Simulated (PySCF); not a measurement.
# IrF6 (-2): ligand-field states, part 2 of 2

PySCF 2.14.0. Atoms count from 0.

## 5. Ligand-field states: state-averaged CASSCF (axial bond length × 1.05) in water

The job: settings as JSON, then the geometry in Å.

```
{"job": {"kind": "lf", "basis": {"metal": "x2c-TZVPall", "ligand": "x2c-SVPall"}, "nevpt": true, "solvent": "water", "reuse": true}, "charge": -2, "metal": "Ir", "open_shell": "d5"}
Ir     0.000000     0.000000     0.000000
F      0.000000     0.000000     2.021300
F      0.000000     0.000000    -2.021300
F      1.925000     0.000000     0.000000
F     -1.925000     0.000000     0.000000
F      0.000000     1.925000     0.000000
F     -0.000000    -1.925000     0.000000
```

With the program's defaults for keys left out, this is: state-averaged CASSCF of the metal d shell, SC-NEVPT2 on the averaged canonical orbitals, state-interaction spin-orbit coupling.

The program printed:

```text
basis functions 165, electrons 133, active (5e, 5o)
start from the orbitals of the previous structure
stage 1: DIIS on the effective Fock matrix, level shift 0.30
cycle   1  E = -18421.4642183445  dE = -1.842e+04  max|g| = 3.235e+01
cycle   2  E = -18423.2864754344  dE = -1.822e+00  max|g| = 3.848e-01
cycle   3  E = -18423.3481869322  dE = -6.171e-02  max|g| = 8.178e-02
cycle   4  E = -18423.3544529107  dE = -6.266e-03  max|g| = 2.603e-02
cycle   5  E = -18423.3554650599  dE = -1.012e-03  max|g| = 1.587e-02
cycle   6  E = -18423.3558252512  dE = -3.602e-04  max|g| = 8.902e-03
cycle   7  E = -18423.3559151982  dE = -8.995e-05  max|g| = 4.299e-03
cycle   8  E = -18423.3559406767  dE = -2.548e-05  max|g| = 1.799e-03
cycle   9  E = -18423.3559466141  dE = -5.937e-06  max|g| = 8.009e-04
cycle  10  E = -18423.3559477339  dE = -1.120e-06  max|g| = 4.117e-04
cycle  11  E = -18423.3559480008  dE = -2.669e-07  max|g| = 2.037e-04
cycle  12  E = -18423.3559480544  dE = -5.363e-08  max|g| = 9.535e-05
cycle  13  E = -18423.3559480647  dE = -1.030e-08  max|g| = 4.656e-05
cycle  14  E = -18423.3559480670  dE = -2.266e-09  max|g| = 2.225e-05
cycle  15  E = -18423.3559480675  dE = -5.202e-10  max|g| = 1.047e-05
cycle  16  E = -18423.3559480676  dE = -1.128e-10  max|g| = 5.062e-06
converged average energy = -18423.3559480676

 mult deg   label        CASSCF/cm-1   NEVPT2/cm-1
   2   1   2B2g                0.0           0.0
   2   2   2Eg              1623.7        1846.2
   4   1   4A2g            15663.1       20445.2
   4   2   4Eg             17878.1       21842.7
   4   2   4Eg             24427.7       27859.8
   2   1   2A2g            26039.7       29865.7
   2   2   2Eg             28026.7       31320.5
   2   1   2B1g            27880.4       31704.3
   2   1   2B2g            28524.4       32246.8
   4   1   4B2g            29167.2       32488.0
   2   2   2Eg             31278.9       34253.3
   2   1   2A1g            31776.2       34659.7
   2   1   2B1g            33437.5       36331.1
   6   1   6A1g            26286.6       37225.5
   2   2   2Eg             36124.6       37980.8
   2   2   2Eg             39619.1       40999.7
   2   1   2A1g            42327.7       43230.0
   2   1   2A2g            42738.4       44786.2
   2   1   2B2g            43810.2       44826.0
   2   1   2A1g            47535.0       49114.8
   4   1   4B1g            46232.2       53155.4
   4   1   4A1g            46385.6       54599.1
   2   1   2B1g            51922.1       54975.2
   4   1   4A1g            47666.9       55465.8
   4   2   4Eg             49809.0       57482.8
   4   1   4B1g            51424.9       57986.0
   4   1   4B2g            50578.6       58095.1
   4   1   4A1g            51606.1       58152.9
   2   2   2Eg             56644.0       62754.8
   2   1   2A1g            56222.7       63156.8
   2   1   2B2g            58363.6       64732.8
   2   1   2A2g            60231.3       64869.2
   2   1   2B1g            60555.5       65437.1
   2   1   2A1g            60467.6       66096.8
   4   2   4Eg             60205.8       66459.6
   4   1   4A2g            60603.3       66508.6
   2   2   2Eg             62203.8       67800.6
   2   1   2B1g            63858.0       67989.5
   2   2   2Eg             63811.3       68452.4
   2   1   2B2g            63042.5       68510.2
   4   1   4B1g            65672.2       69329.9
   2   1   2A1g            66620.3       70200.3
   2   1   2B1g            67746.7       70787.9
   2   1   2A1g            69012.2       71483.7
   2   2   2Eg             68144.2       72903.0
   2   1   2A2g            69277.8       73632.7
   2   1   2A2g            71999.5       76488.3
   2   2   2Eg             72644.9       77044.1
   2   1   2B2g            75175.4       77281.1
   2   2   2Eg             74761.0       77941.6
   2   1   2A1g            80403.3       82538.0
   2   1   2B1g            82197.2       83519.4
   2   2   2Eg             84458.6       84291.6
   2   1   2A2g            89152.6       89859.1
   4   2   4Eg             81046.5       90374.4
   4   1   4B2g            84856.4       92590.4
   4   1   4A2g            84882.1       94247.7
   2   1   2B2g            92424.7       95005.5
   2   2   2Eg             90801.1       98553.3
   2   2   2Eg             98937.8       99720.4

spin-orbit levels / cm-1
      0.00  x2  2Eg 0.49 2B2g 0.41 4Eg 0.04
   7310.42  x2  2B2g 0.51 2Eg 0.41 4Eg 0.03
   8429.35  x2  2Eg 0.92
  21703.59  x2  4A2g 0.42 4Eg 0.40 6A1g 0.05
  24886.07  x2  4A2g 0.54 4Eg 0.29 6A1g 0.07
  26036.99  x2  4Eg 0.87 4A2g 0.05
  26223.10  x2  4Eg 0.45 4Eg 0.21 4A2g 0.13
  28104.39  x2  4Eg 0.62 4A2g 0.19 4Eg 0.04
  28164.41  x2  4Eg 0.54 4A2g 0.39
  30740.86  x2  4Eg 0.51 4Eg 0.24 2B2g 0.06
  31744.71  x2  4Eg 0.76 2Eg 0.07 6A1g 0.03
  32198.57  x2  4Eg 0.35 2Eg 0.27 2A2g 0.23
  33534.88  x2  4Eg 0.46 2A2g 0.34 4B2g 0.04
  34640.40  x2  2Eg 0.43 2B1g 0.21 2B2g 0.16
  34852.92  x2  4Eg 0.87
  36902.55  x2  4B2g 0.36 2Eg 0.20 2Eg 0.18
  36931.16  x2  4B2g 0.52 2Eg 0.10 2B1g 0.10
  37129.87  x2  2Eg 0.39 4B2g 0.35 2Eg 0.11
  37713.00  x2  2Eg 0.29 2B1g 0.26 2Eg 0.16
  39257.87  x2  2B2g 0.45 2B1g 0.16 4B2g 0.09
  40480.85  x2  2Eg 0.33 2Eg 0.23 2Eg 0.09
  40591.15  x2  2Eg 0.33 4B2g 0.14 2Eg 0.12
  41312.40  x2  2A1g 0.75 2A2g 0.09 6A1g 0.03
  43052.05  x2  2B1g 0.58 6A1g 0.17 2Eg 0.08
  44175.70  x2  2Eg 0.35 2Eg 0.23 6A1g 0.17
  44515.42  x2  6A1g 0.55 2Eg 0.15 4A2g 0.05
  44654.62  x2  6A1g 0.78 2Eg 0.05 4Eg 0.05
  44766.12  x2  6A1g 0.25 2Eg 0.20 2Eg 0.19
  45007.47  x2  6A1g 0.54 2Eg 0.10 4Eg 0.09
  45197.32  x2  2Eg 0.31 2Eg 0.30 2B2g 0.11
```

Wall time 18 s (1 thread of Arm Neoverse V2, shared host); peak memory 0.48 GiB.

Warnings kept with the result: strongly covalent, metal-shell active space is small for this complex; spin Hamiltonian not valid, low-lying orbital states.

In short:

```
             quantity      value
spin-orbit constant ζ  4082 cm⁻¹
```

Powder susceptibility:

```
T (K)  χT (cm³ K/mol)  μ(eff)
    2           0.400    1.79
   20           0.403    1.80
  100           0.416    1.82
  300           0.448    1.89
```

## 6. Ligand-field states: state-averaged CASSCF (axial bond length × 1.1) in water

Settings changed since step 5:

```diff
@@ -2,4 +2,4 @@
 Ir     0.000000     0.000000     0.000000
-F      0.000000     0.000000     2.021300
-F      0.000000     0.000000    -2.021300
+F      0.000000     0.000000     2.117500
+F      0.000000     0.000000    -2.117500
 F      1.925000     0.000000     0.000000
```

Method: state-averaged CASSCF of the metal d shell, SC-NEVPT2 on the averaged canonical orbitals, state-interaction spin-orbit coupling.

The program printed:

```text
basis functions 165, electrons 133, active (5e, 5o)
start from the orbitals of the previous structure
stage 1: DIIS on the effective Fock matrix, level shift 0.30
cycle   1  E = -18423.0750089041  dE = -1.842e+04  max|g| = 1.357e+01
cycle   2  E = -18423.3463662569  dE = -2.714e-01  max|g| = 1.477e-01
cycle   3  E = -18423.3559488341  dE = -9.583e-03  max|g| = 3.652e-02
cycle   4  E = -18423.3569134858  dE = -9.647e-04  max|g| = 1.050e-02
cycle   5  E = -18423.3571169810  dE = -2.035e-04  max|g| = 5.942e-03
cycle   6  E = -18423.3571700950  dE = -5.311e-05  max|g| = 3.450e-03
cycle   7  E = -18423.3571834673  dE = -1.337e-05  max|g| = 2.046e-03
cycle   8  E = -18423.3571868627  dE = -3.395e-06  max|g| = 1.127e-03
cycle   9  E = -18423.3571879734  dE = -1.111e-06  max|g| = 6.071e-04
cycle  10  E = -18423.3571881388  dE = -1.654e-07  max|g| = 3.142e-04
cycle  11  E = -18423.3571881828  dE = -4.405e-08  max|g| = 1.627e-04
cycle  12  E = -18423.3571881951  dE = -1.228e-08  max|g| = 8.122e-05
cycle  13  E = -18423.3571881986  dE = -3.511e-09  max|g| = 3.955e-05
cycle  14  E = -18423.3571881998  dE = -1.215e-09  max|g| = 1.884e-05
cycle  15  E = -18423.3571882001  dE = -2.619e-10  max|g| = 8.919e-06
converged average energy = -18423.3571882001

 mult deg   label        CASSCF/cm-1   NEVPT2/cm-1
   2   1   2B2g                0.0           0.0
   2   2   2Eg              2741.3        3219.9
   4   1   4A2g            11695.6       16859.8
   4   2   4Eg             13659.2       17467.9
   2   1   2A2g            22504.1       26650.3
   2   2   2Eg             24629.8       27690.3
   2   1   2B1g            24732.5       28762.7
   2   1   2B2g            24781.9       28865.4
   4   2   4Eg             25220.3       29130.8
   2   2   2Eg             27301.5       29804.1
   2   1   2A1g            27968.2       30617.3
   6   1   6A1g            22819.2       34047.7
   4   1   4B2g            31469.4       35429.2
   2   1   2B1g            33493.9       36435.8
   2   2   2Eg             35909.6       38669.0
   2   1   2A1g            38159.4       39622.3
   2   2   2Eg             39966.1       41991.4
   4   1   4B1g            38637.0       44632.4
   2   1   2A2g            44831.6       47578.9
   2   1   2B2g            45958.7       47676.0
   2   1   2A1g            47413.7       50358.1
   4   1   4A1g            42730.3       51266.7
   4   1   4A1g            44181.0       52112.8
   4   2   4Eg             45868.8       53660.1
   4   1   4A1g            47572.5       54685.0
   4   1   4B1g            47323.2       54914.9
   4   1   4B2g            47537.1       55117.5
   2   2   2Eg             49295.6       55329.9
   2   1   2B1g            51127.9       56583.1
   2   1   2A2g            52465.2       56829.7
   2   1   2B1g            54121.3       57755.4
   2   1   2A1g            51740.7       57974.6
   2   1   2B2g            53949.5       60168.8
   2   1   2A1g            56109.0       61571.8
   4   1   4A2g            57500.1       63589.5
   2   2   2Eg             58886.3       63669.2
   4   2   4Eg             56998.5       63849.8
   2   2   2Eg             58391.8       64071.4
   2   1   2B1g            59246.3       64200.4
   2   1   2B2g            59154.2       64906.0
   2   1   2A1g            61818.3       65805.9
   2   1   2A1g            64592.0       67410.3
   2   1   2B1g            65279.9       67697.6
   2   2   2Eg             66475.8       70494.0
   2   1   2B2g            69426.3       71283.1
   4   1   4B1g            67438.9       71801.0
   2   1   2A2g            67513.9       71964.5
   2   1   2A2g            68617.6       73528.9
   2   2   2Eg             69106.3       73581.3
   2   2   2Eg             70370.0       74721.6
   2   2   2Eg             78882.6       80206.1
   4   2   4Eg             73516.1       82933.3
   4   1   4B2g            75828.8       83704.4
   2   1   2A1g            81666.7       85105.3
   2   1   2B1g            83685.8       86292.1
   2   1   2A2g            87519.3       89979.8
   4   1   4A2g            81272.2       90901.3
   2   2   2Eg             83578.4       91229.4
   2   1   2B1g            85320.6       93580.2
   2   1   2B2g            88466.0       94707.2

spin-orbit levels / cm-1
      0.00  x2  2B2g 0.48 2Eg 0.39 4Eg 0.05
   7342.57  x2  2Eg 0.47 2B2g 0.41 4A2g 0.05
   9158.09  x2  2Eg 0.89 4A2g 0.04
  17225.95  x2  4Eg 0.50 4A2g 0.33 2A1g 0.05
  20850.17  x2  4A2g 0.48 4Eg 0.36 2Eg 0.05
  21118.34  x2  4Eg 0.89 4A2g 0.05
  23450.32  x2  4Eg 0.63 4A2g 0.18 6A1g 0.04
  23747.49  x2  4A2g 0.47 4Eg 0.44
  24050.85  x2  4Eg 0.62 4A2g 0.16 2B2g 0.05
  28797.80  x2  2A2g 0.46 2Eg 0.36 4Eg 0.04
  29059.13  x2  4Eg 0.53 2Eg 0.15 2B2g 0.07
  30566.82  x2  2Eg 0.39 4Eg 0.33 2B1g 0.13
  31708.79  x2  2Eg 0.46 2A2g 0.20 2Eg 0.15
  32179.06  x2  4Eg 0.52 2B2g 0.20 6A1g 0.09
  33514.03  x2  4Eg 0.59 2Eg 0.19 6A1g 0.06
  34667.72  x2  2B1g 0.58 2B2g 0.13 4Eg 0.09
  35684.08  x2  4Eg 0.82 2A1g 0.09
  35695.91  x2  2Eg 0.35 2B2g 0.23 2Eg 0.14
  36192.30  x2  2Eg 0.23 2Eg 0.22 2A1g 0.16
  36264.34  x2  2Eg 0.35 2B2g 0.19 2Eg 0.14
  37252.66  x2  2A1g 0.53 2A2g 0.19 2Eg 0.10
  39463.09  x2  4B2g 0.67 2Eg 0.16 6A1g 0.05
  39569.17  x2  4B2g 0.55 2Eg 0.21 6A1g 0.07
  40710.67  x2  2B1g 0.43 6A1g 0.32 2Eg 0.04
  41344.38  x2  6A1g 0.67 4Eg 0.10 2Eg 0.09
  41400.88  x2  6A1g 0.70 4Eg 0.14 4A2g 0.05
  41905.22  x2  6A1g 0.48 2Eg 0.17 4Eg 0.14
  44710.20  x2  2B1g 0.29 2Eg 0.24 4B2g 0.23
  45059.56  x2  2Eg 0.41 2Eg 0.31 2A2g 0.07
  45602.71  x2  2Eg 0.64 2B2g 0.14 4Eg 0.04
```

Run time: 17 s. Hardware: 1 thread of Arm Neoverse V2, shared host; peak memory 0.45 GiB.

Warnings kept with the result: strongly covalent, metal-shell active space is small for this complex; spin Hamiltonian not valid, low-lying orbital states.

From this job:

```
             quantity      value
spin-orbit constant ζ  4062 cm⁻¹
```

Powder susceptibility:

| T (K) | χT (cm³ K/mol) | μ(eff) |
| --- | --- | --- |
| 2 | 0.432 | 1.86 |
| 20 | 0.434 | 1.86 |
| 100 | 0.447 | 1.89 |
| 300 | 0.478 | 1.96 |

## 7. Ligand-field states: state-averaged CASSCF (axial bond length × 1.2) in water

Settings changed since step 6:

```diff
@@ -2,4 +2,4 @@
 Ir     0.000000     0.000000     0.000000
-F      0.000000     0.000000     2.117500
-F      0.000000     0.000000    -2.117500
+F      0.000000     0.000000     2.310000
+F      0.000000     0.000000    -2.310000
 F      1.925000     0.000000     0.000000
```

Level: state-averaged CASSCF of the metal d shell, SC-NEVPT2 on the averaged canonical orbitals, state-interaction spin-orbit coupling.

The program printed:

```text
basis functions 165, electrons 133, active (5e, 5o)
start from the orbitals of the previous structure
stage 1: DIIS on the effective Fock matrix, level shift 0.30
cycle   1  E = -18422.7833937988  dE = -1.842e+04  max|g| = 2.200e+01
cycle   2  E = -18423.3115654202  dE = -5.282e-01  max|g| = 2.338e-01
cycle   3  E = -18423.3335811232  dE = -2.202e-02  max|g| = 6.588e-02
cycle   4  E = -18423.3362286474  dE = -2.648e-03  max|g| = 2.392e-02
cycle   5  E = -18423.3369115799  dE = -6.829e-04  max|g| = 1.409e-02
cycle   6  E = -18423.3370783249  dE = -1.667e-04  max|g| = 8.503e-03
cycle   7  E = -18423.3371318114  dE = -5.349e-05  max|g| = 5.212e-03
cycle   8  E = -18423.3371451590  dE = -1.335e-05  max|g| = 2.840e-03
cycle   9  E = -18423.3371495527  dE = -4.394e-06  max|g| = 1.605e-03
cycle  10  E = -18423.3371509407  dE = -1.388e-06  max|g| = 8.421e-04
cycle  11  E = -18423.3371512333  dE = -2.926e-07  max|g| = 4.292e-04
cycle  12  E = -18423.3371513312  dE = -9.793e-08  max|g| = 2.116e-04
cycle  13  E = -18423.3371513562  dE = -2.501e-08  max|g| = 1.016e-04
cycle  14  E = -18423.3371513633  dE = -7.032e-09  max|g| = 4.822e-05
cycle  15  E = -18423.3371513644  dE = -1.117e-09  max|g| = 2.267e-05
cycle  16  E = -18423.3371513648  dE = -4.256e-10  max|g| = 1.063e-05
cycle  17  E = -18423.3371513649  dE = -8.731e-11  max|g| = 5.745e-06
converged average energy = -18423.3371513649

 mult deg   label        CASSCF/cm-1   NEVPT2/cm-1
   2   1   2B2g                0.0           0.0
   2   2   2Eg              4093.8        5045.7
   4   2   4Eg              6268.0        9830.3
   4   1   4A2g             5267.6       10673.0
   2   2   2Eg             18186.6       20707.9
   2   1   2A2g            16614.5       20955.3
   2   2   2Eg             19398.1       21725.8
   2   1   2A1g            20598.0       22539.1
   2   1   2B2g            18520.9       22813.2
   2   1   2B1g            19018.2       23072.3
   6   1   6A1g            17224.3       28557.1
   4   1   4B1g            24502.5       29655.9
   4   2   4Eg             26950.1       31320.5
   2   1   2A1g            30191.6       32283.5
   2   1   2B1g            33867.9       36784.6
   4   1   4B2g            34241.3       39587.3
   2   2   2Eg             37122.6       40659.5
   2   2   2Eg             36387.9       41809.7
   2   1   2A2g            38732.9       42590.5
   2   1   2B1g            39367.4       43170.9
   2   2   2Eg             40815.4       43722.9
   2   1   2A1g            40575.9       44824.9
   4   1   4A1g            36711.5       45398.4
   4   1   4A1g            38433.1       46221.9
   4   2   4Eg             39259.2       46779.3
   4   1   4A1g            41268.7       48898.3
   4   1   4B1g            41534.8       49545.8
   4   1   4B2g            42867.4       49777.7
   2   1   2B2g            44558.8       49910.5
   2   1   2A2g            47790.1       51289.7
   2   1   2B2g            48631.8       51552.3
   2   2   2Eg             49290.0       52625.9
   2   1   2A1g            47034.8       53047.5
   2   1   2B1g            48412.3       55111.7
   2   1   2A1g            50377.4       55616.0
   2   2   2Eg             52617.0       57802.1
   4   1   4A2g            52292.2       58278.7
   2   2   2Eg             56622.9       58521.9
   2   1   2B2g            53416.4       58663.1
   2   1   2B1g            53279.8       58664.7
   4   2   4Eg             51733.4       59332.4
   2   1   2A1g            55841.4       60128.3
   2   1   2A1g            59027.1       61316.5
   2   1   2B2g            60026.6       62057.2
   2   1   2B1g            63825.6       65697.0
   2   1   2A2g            61741.0       66832.8
   2   1   2A2g            63283.6       67554.8
   4   1   4B2g            61463.4       68920.5
   2   2   2Eg             62574.1       69092.8
   4   2   4Eg             61285.9       70078.1
   2   2   2Eg             65083.9       70408.9
   4   1   4B1g            70811.2       75857.9
   2   2   2Eg             71420.7       78777.1
   2   1   2B2g            74765.8       80182.2
   2   2   2Eg             77097.0       80240.7
   2   1   2A1g            75717.0       81504.1
   2   1   2B1g            73511.1       81698.4
   2   2   2Eg             78011.2       83035.4
   2   1   2A2g            79747.2       84098.1
   4   1   4A2g            75449.2       85108.5

spin-orbit levels / cm-1
      0.00  x2  2B2g 0.54 2Eg 0.27 4Eg 0.09
   7571.11  x2  2Eg 0.46 2B2g 0.27 4A2g 0.15
   8925.85  x2  4Eg 0.31 2Eg 0.30 4A2g 0.28
  11421.99  x2  2Eg 0.49 4Eg 0.41 2A1g 0.04
  13636.90  x2  4Eg 0.84 2Eg 0.08
  14349.84  x2  4Eg 0.66 4A2g 0.17 2Eg 0.07
  16942.93  x2  4A2g 0.56 4Eg 0.27 2A1g 0.05
  16954.46  x2  4Eg 0.56 4A2g 0.23 2B2g 0.05
  17480.90  x2  4Eg 0.38 4A2g 0.29 2Eg 0.08
  22113.22  x2  2Eg 0.51 2A2g 0.19 2Eg 0.09
  23795.60  x2  2Eg 0.47 2A2g 0.34 2A1g 0.12
  23809.44  x2  2Eg 0.62 2B2g 0.19 2B1g 0.08
  28122.27  x2  2Eg 0.47 2B2g 0.22 4A2g 0.04
  28373.53  x2  2B1g 0.43 2Eg 0.19 2B2g 0.11
  28461.07  x2  2A1g 0.47 2Eg 0.24 2Eg 0.11
  29200.24  x2  4Eg 0.40 6A1g 0.28 2B2g 0.09
  29804.92  x2  2A2g 0.37 2A1g 0.28 2Eg 0.16
  29999.88  x2  2B1g 0.29 2B2g 0.23 2Eg 0.18
  31901.69  x2  6A1g 0.48 4Eg 0.30 2Eg 0.07
  33264.37  x2  6A1g 0.67 4Eg 0.23
  35948.27  x2  4B1g 0.78 4Eg 0.04 6A1g 0.03
  36266.16  x2  4B1g 0.79 2Eg 0.09
  37155.70  x2  6A1g 0.51 4Eg 0.22 2B1g 0.14
  37523.60  x2  4Eg 0.82 6A1g 0.05
  38621.92  x2  4Eg 0.52 6A1g 0.34
  38870.86  x2  4Eg 0.58 2A1g 0.20 6A1g 0.13
  39463.66  x2  2A1g 0.55 4Eg 0.15 2Eg 0.05
  40939.81  x2  2Eg 0.36 2B1g 0.21 4Eg 0.17
  41903.50  x2  4B2g 0.31 2B1g 0.28 2Eg 0.18
  42620.40  x2  4B2g 0.61 2Eg 0.21 2Eg 0.07
```

Wall time 18 s (1 thread of Arm Neoverse V2, shared host); peak memory 0.45 GiB.

Warnings kept with the result: strongly covalent, metal-shell active space is small for this complex; spin Hamiltonian not valid, low-lying orbital states.

From this job:

| quantity | value |
| --- | --- |
| spin-orbit constant ζ | 4017 cm⁻¹ |

Powder susceptibility:

```
T (K)  χT (cm³ K/mol)  μ(eff)
    2           0.497    1.99
   20           0.500    2.00
  100           0.513    2.02
  300           0.545    2.09
```

## 8. The runs side by side

From the NEVPT2 states (cm⁻¹; the spread is that of the fitted one-electron ligand-field levels):

| step | setting | ground state | next state | orbital spread | Racah B | ζ | μ(eff), 300 K |
| --- | --- | --- | --- | --- | --- | --- | --- |
| 2 | as given | 2T2g | 4T1g at 24166 | 35364 | 672 | 4096 | 1.86 |
| 3 | axial bond length × 0.9 | 2Eg | 2B2g at 5930 | 50082 | 656 | 4060 | 1.93 |
| 4 | axial bond length × 0.95 | 2Eg | 2B2g at 2512 | 42663 | 675 | 4095 | 1.87 |
| 5 | axial bond length × 1.05 | 2B2g | 2Eg at 1846 | 36848 | 679 | 4082 | 1.89 |
| 6 | axial bond length × 1.1 | 2B2g | 2Eg at 3220 | 37934 | 691 | 4062 | 1.96 |
| 7 | axial bond length × 1.2 | 2B2g | 2Eg at 5046 | 39861 | 680 | 4017 | 2.09 |

## 9. Outcome

This closing draws on all 2 parts.

```
                                                                 quantity       value
           spin-orbit constant ζ (step 2, state-averaged CASSCF in water)   4096 cm⁻¹
        ground multiplicity, μ(eff) at 300 K (step 2, 6 donors at 1.93 Å)  2, 1.86 μB
ground multiplicity, μ(eff) at 300 K (step 3, 6 donors at 1.73 to 1.93 Å)  2, 1.93 μB
ground multiplicity, μ(eff) at 300 K (step 4, 6 donors at 1.83 to 1.93 Å)  2, 1.87 μB
ground multiplicity, μ(eff) at 300 K (step 5, 6 donors at 1.93 to 2.02 Å)  2, 1.89 μB
ground multiplicity, μ(eff) at 300 K (step 6, 6 donors at 1.93 to 2.12 Å)  2, 1.96 μB
ground multiplicity, μ(eff) at 300 K (step 7, 6 donors at 1.93 to 2.31 Å)  2, 2.09 μB
```

In step 2, χT goes from 0.38 at 2 K to 0.43 cm³ K/mol at 300 K, as higher levels fill or mix in. The spread of the ligand-field levels runs from 35364 cm⁻¹ (as given) to 50082 cm⁻¹ (axial bond length × 0.9); μ(eff) at 300 K: 1.86 to 2.09 μB. The bonding is strongly covalent, and an active space of the metal's shell alone is small for it, so these values are rough.
